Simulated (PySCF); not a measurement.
# C5H6F3P: a tour of settings, part 2 of 2

PySCF 2.14.0. Atoms count from 0. The steps go on from the part before.

**5. Shielding tensors: PW91/def2-SVP**

The job: settings as JSON, then the geometry in Å.

```
{"job": {"kind": "nmr", "xc": "PW91", "basis": "def2-SVP", "pop": true}, "charge": 0, "multiplicity": 1}
F      2.664761     0.369302    -0.617750
C      1.946346    -0.378693     0.241854
F      2.412245    -0.080085     1.469408
F      2.282312    -1.655020     0.007163
C      0.479721    -0.122307     0.118309
C     -0.423768    -1.039336    -0.197704
C     -1.839941    -0.569483    -0.227913
P     -1.775027     1.304833    -0.240978
C     -0.018939     1.263030     0.407513
H     -0.187889    -2.071923    -0.399165
H     -2.364761    -0.917155     0.668486
H     -2.390553    -0.947759    -1.090767
H     -1.371163     1.368151    -1.584958
H      0.593785     2.034947    -0.062497
H     -0.011544     1.449487     1.487085
```

Method: GIAO PW91/def2-SVP NMR shielding, non-relativistic, gas phase.

Log:

```text
coarse grid: 14032 points
cycle   1  E = -834.0481703076  dE =  1.182e+00  |g| = 9.849e-01  |ddm| = 4.335e+00
cycle   2  E = -833.6100941570  dE =  4.381e-01  |g| = 1.862e+00  |ddm| = 2.371e+00
cycle   3  E = -834.2214192156  dE = -6.113e-01  |g| = 1.837e-01  |ddm| = 1.582e+00
cycle   4  E = -834.2257107655  dE = -4.292e-03  |g| = 1.366e-01  |ddm| = 3.597e-01
cycle   5  E = -834.2307142511  dE = -5.003e-03  |g| = 2.686e-02  |ddm| = 1.736e-01
cycle   6  E = -834.2308795198  dE = -1.653e-04  |g| = 9.640e-03  |ddm| = 4.217e-02
cycle   7  E = -834.2309030493  dE = -2.353e-05  |g| = 1.922e-03  |ddm| = 1.574e-02
cycle   8  E = -834.2309037435  dE = -6.942e-07  |g| = 6.024e-04  |ddm| = 2.893e-03
final grid: 135016 points
cycle   9  E = -834.3705504730  dE = -4.762e-05  |g| = 1.118e-02  |ddm| = 4.922e-02
cycle  10  E = -834.3704875066  dE =  6.297e-05  |g| = 2.042e-02  |ddm| = 3.215e-02
cycle  11  E = -834.3705778113  dE = -9.030e-05  |g| = 8.293e-04  |ddm| = 2.267e-02
cycle  12  E = -834.3705779822  dE = -1.709e-07  |g| = 3.180e-04  |ddm| = 2.128e-03
cycle  13  E = -834.3705780028  dE = -2.051e-08  |g| = 1.692e-04  |ddm| = 5.666e-04
cycle  14  E = -834.3705780104  dE = -7.639e-09  |g| = 4.093e-05  |ddm| = 2.447e-04
cycle  15  E = -834.3705780108  dE = -4.425e-10  |g| = 9.810e-06  |ddm| = 6.133e-05
converged SCF energy = -834.3705780108

GIAO shielding tensors (ppm)
atom      isotropic    diamagn.    paramagn.     s11        s22        s33       span
  0 F      257.241     471.415    -214.173    178.530    261.571    331.623    153.093
  1 C       59.584     246.790    -187.206     53.090     57.578     68.084     14.995
  2 F      257.433     470.828    -213.395    180.058    261.084    331.157    151.099
  3 F      268.733     472.076    -203.342    195.749    262.697    347.754    152.005
  4 C       54.833     265.219    -210.386    -26.666     66.334    124.833    151.498
  5 C       57.932     252.609    -194.677    -23.270     50.090    146.977    170.247
  6 C      159.670     253.386     -93.716    134.251    160.530    184.229     49.979
  7 P      434.395     963.136    -528.741    316.156    485.246    501.784    185.628
  8 C      161.298     251.144     -89.846    135.143    162.875    185.875     50.732
  9 H       25.185      34.043      -8.858     22.318     24.825     28.411      6.093
 10 H       29.086      30.151      -1.065     24.621     27.163     35.475     10.854
 11 H       29.201      29.869      -0.667     25.092     26.871     35.642     10.550
 12 H       28.380      31.117      -2.738     24.360     27.000     33.779      9.419
 13 H       29.149      30.845      -1.696     24.654     28.668     34.125      9.471
 14 H       29.030      30.654      -1.624     23.823     28.610     34.657     10.834
```

It took 26 s on 1 thread of Arm Neoverse V2, shared host; peak memory 0.8 GiB.

This run: δ C4 136.5, C5 133.4, C1 131.7, C6 31.7, H9 6.50, H12 3.31 ppm.

**6. Nuclear shieldings: PBE0/cc-pVDZ**

The job, as its differences from that of step 5:

```diff
@@ -1,2 +1,2 @@
-{"job": {"kind": "nmr", "xc": "PW91", "basis": "def2-SVP", "pop": true}, "charge": 0, "multiplicity": 1}
+{"job": {"kind": "nmr", "xc": "PBE0", "basis": "cc-pVDZ", "pop": false, "scf": {"guess": "huckel"}}, "charge": 0, "multiplicity": 1}
 F      2.664761     0.369302    -0.617750
```

Level: GIAO PBE0/cc-pVDZ NMR shielding, non-relativistic, gas phase.

Log:

```text
final grid: 135016 points
cycle   1  E = -825.5907245422  dE =  5.321e+00  |g| = 6.311e+00  |ddm| = 1.300e+01
cycle   2  E = -800.5774716903  dE =  2.501e+01  |g| = 8.871e+00  |ddm| = 6.944e+01
cycle   3  E = -831.4499647585  dE = -3.087e+01  |g| = 2.831e+00  |ddm| = 6.885e+01
cycle   4  E = -830.4079335301  dE =  1.042e+00  |g| = 3.184e+00  |ddm| = 9.247e+00
cycle   5  E = -834.3177020648  dE = -3.910e+00  |g| = 5.801e-01  |ddm| = 6.769e+00
cycle   6  E = -834.3757311188  dE = -5.803e-02  |g| = 3.566e-01  |ddm| = 1.751e+00
cycle   7  E = -834.4054191917  dE = -2.969e-02  |g| = 1.054e-01  |ddm| = 6.835e-01
cycle   8  E = -834.4079807799  dE = -2.562e-03  |g| = 2.729e-02  |ddm| = 1.823e-01
cycle   9  E = -834.4081474709  dE = -1.667e-04  |g| = 1.228e-02  |ddm| = 5.319e-02
cycle  10  E = -834.4081823175  dE = -3.485e-05  |g| = 3.925e-03  |ddm| = 2.088e-02
cycle  11  E = -834.4081855141  dE = -3.197e-06  |g| = 1.582e-03  |ddm| = 6.366e-03
cycle  12  E = -834.4081860706  dE = -5.565e-07  |g| = 7.120e-04  |ddm| = 3.335e-03
cycle  13  E = -834.4081861616  dE = -9.104e-08  |g| = 1.603e-04  |ddm| = 1.178e-03
cycle  14  E = -834.4081861673  dE = -5.686e-09  |g| = 4.839e-05  |ddm| = 3.767e-04
cycle  15  E = -834.4081861678  dE = -4.943e-10  |g| = 2.192e-05  |ddm| = 1.332e-04
converged SCF energy = -834.4081861678

GIAO shielding tensors (ppm)
atom      isotropic    diamagn.    paramagn.     s11        s22        s33       span
  0 F      272.309     472.429    -200.120    193.383    272.850    350.693    157.309
  1 C       71.303     248.905    -177.602     66.892     68.505     78.512     11.620
  2 F      272.395     471.957    -199.562    193.970    272.435    350.781    156.810
  3 F      281.830     473.328    -191.497    209.304    271.694    364.492    155.188
  4 C       58.665     258.548    -199.883    -29.113     74.693    130.415    159.527
  5 C       60.901     255.411    -194.510    -29.239     56.993    154.950    184.189
  6 C      167.621     249.630     -82.009    142.415    168.085    192.364     49.948
  7 P      460.381     967.986    -507.605    353.069    505.211    522.863    169.794
  8 C      169.990     249.065     -79.075    144.397    171.558    194.016     49.618
  9 H       25.025      33.322      -8.297     22.040     24.624     28.412      6.372
 10 H       29.145      29.851      -0.706     24.454     27.124     35.857     11.403
 11 H       29.225      29.715      -0.491     24.771     26.828     36.074     11.303
 12 H       28.519      31.533      -3.014     24.246     26.884     34.426     10.180
 13 H       29.192      30.857      -1.665     24.297     28.659     34.620     10.323
 14 H       29.120      30.564      -1.444     23.617     28.588     35.155     11.538
```

Run time: 22 s. Hardware: 1 thread of Arm Neoverse V2, shared host; peak memory 0.94 GiB.

In short: δ C4 140.5, C5 138.2, C1 127.8, C6 31.5, H9 6.72, H12 3.23 ppm.

**7. Comparing the runs: NMR shifts**

Shifts (ppm) of some atoms, chosen among heavy atoms and hydrogens apart, means over like atoms, with basis size and wall time:

```tsv
run	C5	C4	C1	H9	H12	F0	P7	functions	time
PBE0/pcSseg-1 in chloroform	148.5	143.0	133.3	7.03	3.63	-83.0	216.2	190	23 s
PW91/def2-SVP	133.4	136.5	131.7	6.50	3.31	-82.2	211.1	160	26 s
PBE0/cc-pVDZ	138.2	140.5	127.8	6.72	3.23	-81.0	194.0	160	22 s
```

**8. Results**

The summary covers parts 1 to 2.

| quantity | value |
| --- | --- |
| ¹³C shifts against TMS (PBE0/pcSseg-1, chloroform) | 148.5, 143.0, 133.3, 33.0, 29.7 ppm |
| ¹H shifts against TMS (PBE0/pcSseg-1, chloroform, means over atoms taken as alike) | 7.03, 3.63, 2.86, 2.81 ppm |
| ¹⁹F shifts against CFCl3 (PBE0/pcSseg-1, chloroform, means over atoms taken as alike) | -83.0 ppm |
| ³¹P shifts against PH3 (PBE0/pcSseg-1, chloroform) | 216.2 ppm |
| largest coupling of the table (mPW1PW91/cc-pVDZ) | ¹J(F,C) F0–C1, -254.1 Hz (mean over like pairs) |
| range of the shift of P7 | 194.0 to 216.2 ppm |
| property runs in this session | 5, of which 1 failed and 0 gave unsound results |

**Reading.** Single values in the summary come from the first sound run of each kind (PBE0/pcSseg-1; mPW1PW91/cc-pVDZ), which need not be the best level. The most deshielded hydrogen is H9 (hydrogen on an alkene CH), at 7.03 ppm: attached to an sp2 carbon and in the plane of the double bond. At PBE0/pcSseg-1: The widest tensor belongs to C5: span 205 ppm, with a paramagnetic part of -213 ppm. Of the pairs tabulated at mPW1PW91/cc-pVDZ, F0–C1 (mean over like pairs) couples most strongly (-254.1 Hz; Fermi contact -235.7 Hz). Couplings across rotatable bonds belong to this one conformer; where others are populated, the observed values are averages. Density functionals describe couplings to fluorine poorly, F–F couplings above all, so those rows are rough. Across the 3 runs the shift of P7 moves most, between 194.0 (PBE0/cc-pVDZ) and 216.2 ppm (PBE0/pcSseg-1 in chloroform). Each shift counts from a reference computed in the same medium, and that reference moves with the solvent too, so shifts and shieldings show the solvent's effect differently. Couplings from bases without tight functions are rough.
